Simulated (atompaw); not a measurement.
# Molybdenum: generating and testing a PAW (atompaw) potential

Task: generate the file, and judge it by its logarithmic derivatives, its ghosts and its cutoff.

The numbers are computed with atompaw 4.2.0.5 (PBE, scalar-relativistic, spin-unpolarised reference atom).

**1. Settings**

The settings as typed:

```json
{
 "element": "molybdenum (Mo, Z = 42)",
 "type": "PAW",
 "frozen core": "[Kr]",
 "valence charge": "6",
 "reference configuration": "4d5 5s0 5p1",
 "partial waves": "5s (bound, empty): rc 3.00 bohr; 5s channel at -0.05 Ry: rc 3.00 bohr; 5p (bound): rc 3.00 bohr; 5p channel at 4.6 Ry: rc 3.00 bohr; 4d (bound): rc 1.55 bohr; 4d channel at 0.45 Ry: rc 1.55 bohr",
 "local potential": "troulliermartins scheme with l = 3 at -0.5 Ry, radius 2.15 bohr",
 "core correction": "smooth core density matched at 1.70 bohr",
 "augmentation charge": "sinc compensation charge, radius 2.20 bohr; PAW radius 3.00 bohr; waves and projectors: custom rrkj vanderbiltortho"
}
```

**2. Generation**

Mo.input reads:

```
Mo 42
GGA-PBE scalarrelativistic loggrid 1500 logderivrange -2 5 176
5 5 4 0 0 0
5 0 0
5 1 1
4 2 5
0 0 0
c
c
c
c
v
c
c
c
v
c
v
2
3.00 2.20 2.15 1.70
y
-0.05
n
y
4.6
n
y
0.45
n
custom rrkj vanderbiltortho sinc
3 -0.5 troulliermartins
3.00
3.00
3.00
3.00
1.55
1.55
PWSCFOUT
UPFDX 0.0125d0 UPFXMIN -7.d0 UPFZMESH 42.d0
END
```

Command:

```
$ atompaw < Mo.input > Mo.log
```

The output, the file Mo (summary file):

```text
 Completed calculations for Mo (AE)

 Exchange-correlation type: GGA, Perdew-Burke-Ernzerhof

 Radial integration grid is logarithmic 
 r0 =   2.0453037E-04 h =   8.5902757E-03   n =      1500 rmax =   8.0000000E+01

 Scalar relativistic calculation

 AEatom converged in  31 iterations
   nz     =  42.00
   delta  =       1.803069329283E-14

 All Electron Orbital energies:         
  n  l      occupancy      energy
  1  0      2.0000000E+00 -1.4570402E+03
  2  0      2.0000000E+00 -2.0586488E+02
  3  0      2.0000000E+00 -3.5121738E+01
  4  0      2.0000000E+00 -4.8296594E+00
  5  0      0.0000000E+00 -3.6634822E-01
  2  1      6.0000000E+00 -1.8404600E+02
  3  1      6.0000000E+00 -2.7971107E+01
  4  1      6.0000000E+00 -2.9298898E+00
  5  1      1.0000000E+00 -1.2817135E-01
  3  2      1.0000000E+01 -1.6338506E+01
  4  2      5.0000000E+00 -3.6979574E-01

 Total energy
   Total                    :    -8097.00794434367890

 ---
 Completed calculations for Mo (SC)

 Exchange-correlation type: GGA, Perdew-Burke-Ernzerhof

 Radial integration grid is logarithmic 
 r0 =   2.0453037E-04 h =   8.5902757E-03   n =      1500 rmax =   8.0000000E+01

 Scalar relativistic calculation

 SCatom converged in   6 iterations
   nz     =  42.00
   delta  =       3.014927433400E-16

 Valence Electron Orbital energies:         
  n  l      occupancy      energy
   5  0      0.0000000E+00 -3.6634822E-01
   5  1      1.0000000E+00 -1.2817136E-01
   4  2      5.0000000E+00 -3.6979574E-01

 Total energy
   Total                    :    -8097.00794433241936
   Valence                  :     -255.98705987997445

 PAW parameters: 
       lmax =            2
         rc =    3.0055958373128777     
        irc =         1118
   rc_shape =    2.2060448327166613     
    rc_vloc =    2.1499143330960107     
    rc_core =    1.7048305445469789     
   Vloc: Norm-conserving Troullier-Martins with l= 3;e=  -5.0000E-01
   Projector type: RRKJ pseudization + Vanderbilt ortho.
   Sinc^2 compensation charge shape zeroed at   2.2060E+00

 Number of basis functions     6
 No.   n  nodes  l      Energy         Cp coeff         Occ
  1    5    4    0   -0.3663482E+00  0.9050717E+03  0.0000000E+00
  2  999    5    0   -0.5000000E-01  0.1796971E+03  0.0000000E+00
  3    5    3    1   -0.1281714E+00  0.1767357E+02  0.1000000E+01
  4  999    4    1    0.4600000E+01  0.9206162E+00  0.0000000E+00
  5    4    1    2   -0.3697957E+00  0.1227079E+04  0.5000000E+01
  6  999    2    2    0.4500000E+00  0.3925978E+03  0.0000000E+00

 Eigenvalues of overlap operator (in the basis of projectors):
    1        1.76177739E-01
    2        6.10764986E-01
    3        2.88938661E+00
    4        5.44814124E+01
    5        4.57750647E+02
    6        4.08601044E+04

 Orbital leakage outside PAW augmentation regions
   orb  is_core?  %out_of_sphere
   1 0    T           0.00
   2 0    T           0.00
   3 0    T           0.00
   4 0    T           0.04
   5 0    F          60.79
   2 1    T           0.00
   3 1    T           0.00
   4 1    T           0.29
   5 1    F          86.57
   3 2    T           0.00
   4 2    F          12.78

 Summary of PAW energies
   Total valence energy     :   -255.98706091003692
   Smooth energy            :      7.69779594777577
   One center               :   -263.68485685781269
   Smooth kinetic           :     18.75132622273854
   Vloc energy              :     -6.13959748946396
   Smooth exch-corr         :    -13.07450566648528
   One-center xc            :   -233.75932277644196
```

It took 4.6 s on 1 thread of Intel Xeon 6975P-C, shared host.

All-electron and pseudo partial waves u(r) = r·R(r), from the program's wave files:

```csv
r (bohr),5p AE,5p PS
0.115,-0.0514,0.0007
0.231,0.0782,0.0030
0.346,0.1045,0.0067
0.462,0.0385,0.0120
0.577,-0.0505,0.0188
0.692,-0.1242,0.0273
0.808,-0.1695,0.0375
0.923,-0.1853,0.0493
1.038,-0.1768,0.0628
1.154,-0.1502,0.0782
1.269,-0.1118,0.0951
1.385,-0.0659,0.1137
1.500,-0.0171,0.1337
1.615,0.0324,0.1550
1.731,0.0814,0.1776
1.846,0.1278,0.2010
1.962,0.1717,0.2252
2.077,0.2120,0.2495
2.192,0.2489,0.2739
2.308,0.2827,0.2982
2.423,0.3128,0.3217
2.538,0.3396,0.3441
2.654,0.3636,0.3655
2.769,0.3845,0.3850
2.885,0.4028,0.4028
3.000,0.4184,0.4184
```

**3. Scattering by logarithmic derivatives**

Taken from the files of the generation run. The phase is arctan(r·u′/u) with u = r·R, unwrapped, with energies in Ry. A pole is an energy at which the radial function vanishes at the test radius. The pseudo phase is shifted by a multiple of π to meet the all-electron one at the reference energy. Levels narrower than the energy grid can be missing from the poles. The last column is the largest difference on the grid between −1 and +1 Ry.

```tsv
channel	radius (bohr)	reference (Ry)	poles AE	poles PS	window around the reference with phases within 0.05 rad (Ry)	largest difference near zero (rad)
s	3.01	-0.37	1.31	1.30	below 3.0	0.000
p	3.01	-0.13	2.30	1.49, 2.29	below 1.4	0.021
d	3.01	-0.37	-0.10, 4.19	-0.10, 4.20	the whole range	0.000
```

Phases (rad) along the scan:

```csv
E (Ry),p AE,p PS,d AE,d PS
-2.00,1.326,1.314,1.324,1.324
-1.52,1.278,1.271,1.277,1.277
-1.04,1.204,1.199,1.173,1.173
-0.56,1.060,1.057,0.434,0.434
-0.08,0.661,0.661,-1.584,-1.584
0.40,-0.502,-0.520,-1.792,-1.792
0.88,-1.192,-1.214,-1.961,-1.961
1.36,-1.408,-1.447,-2.326,-2.326
1.84,-1.509,-4.643,-3.478,-3.477
2.32,-1.573,-4.715,-4.271,-4.269
2.80,-1.623,-4.767,-4.503,-4.502
3.28,-1.672,-4.816,-4.607,-4.607
3.76,-1.729,-4.873,-4.670,-4.670
4.24,-1.813,-4.956,-4.717,-4.716
4.72,-1.980,-5.122,-4.757,-4.756
```

**4. Plane-wave convergence, by spherical Bessel functions**

A separate test, outside the generator: the pseudo-atom's Hamiltonian at the reference potential is diagonalised in spherical Bessel functions j_l(qr) that vanish at 20 bohr, with q² up to the cutoff.

All-electron valence levels (Ry): 5s -0.3663, 5p -0.1282, 4d -0.3698. The lowest levels of each channel (Ry) by cutoff; the last column sums, over occupied levels, occupation times the distance from the level at 400 Ry. A positive value at high cutoff is not a bound level.

```
cutoff (Ry)     s #1     s #2     p #1     d #1    f #1  Σ f·Δε (mRy)
          8  -4.7996  -0.3663  -0.1281  -0.0271  0.0798        1713.7
         12  -7.8780  -0.3664  -0.1282  -0.0686  0.0798        1506.3
         18  -8.8738  -0.3664  -0.1282  -0.1828  0.0798         935.0
         25  -8.9759  -0.3664  -0.1282  -0.3035  0.0798         331.8
         40  -8.9853  -0.3664  -0.1282  -0.3689  0.0798           4.8
         50  -8.9874  -0.3664  -0.1282  -0.3696  0.0798           1.3
         60  -8.9881  -0.3664  -0.1282  -0.3696  0.0798           1.0
         80  -8.9884  -0.3664  -0.1282  -0.3698  0.0798           0.2
        400  -8.9884  -0.3664  -0.1282  -0.3698  0.0798           0.0
```

The sum stays within 10 mRy from 40 Ry and within 1 mRy from 60 Ry. The sum leaves out empty levels, which can need more. Ghost test: ghost state, bound below the all-electron valence or empty levels of the same l: s at -122.3 eV.

**5. Results**

| quantity | value |
| --- | --- |
| cutoffs for 10 and 1 mRy, occupied levels | 40 Ry and 60 Ry |
| bound ghosts | s at -122.29 eV |
| largest phase difference near zero energy, channels read | 0.021 rad |
| lowest eigenvalue of the overlap (Bessel basis) | 0.187 (s) |
| share of valence orbitals outside the PAW sphere | 5s 61 %, 5p 87 %, 4d 13 % |
| UPF file | written |

In words: It has a bound ghost (s), a state that the atom doesn't have, and that rules the file out. The potential is of middling hardness: the looser tolerance needs 40 Ry. The slowest occupied level is 4d: taken alone it needs 40 Ry to come within 1 mRy, against 6 Ry or less for 5p. Near zero energy the phases of the channels with partial waves agree within 0.021 rad. All of this concerns the isolated atom, not yet a solid.
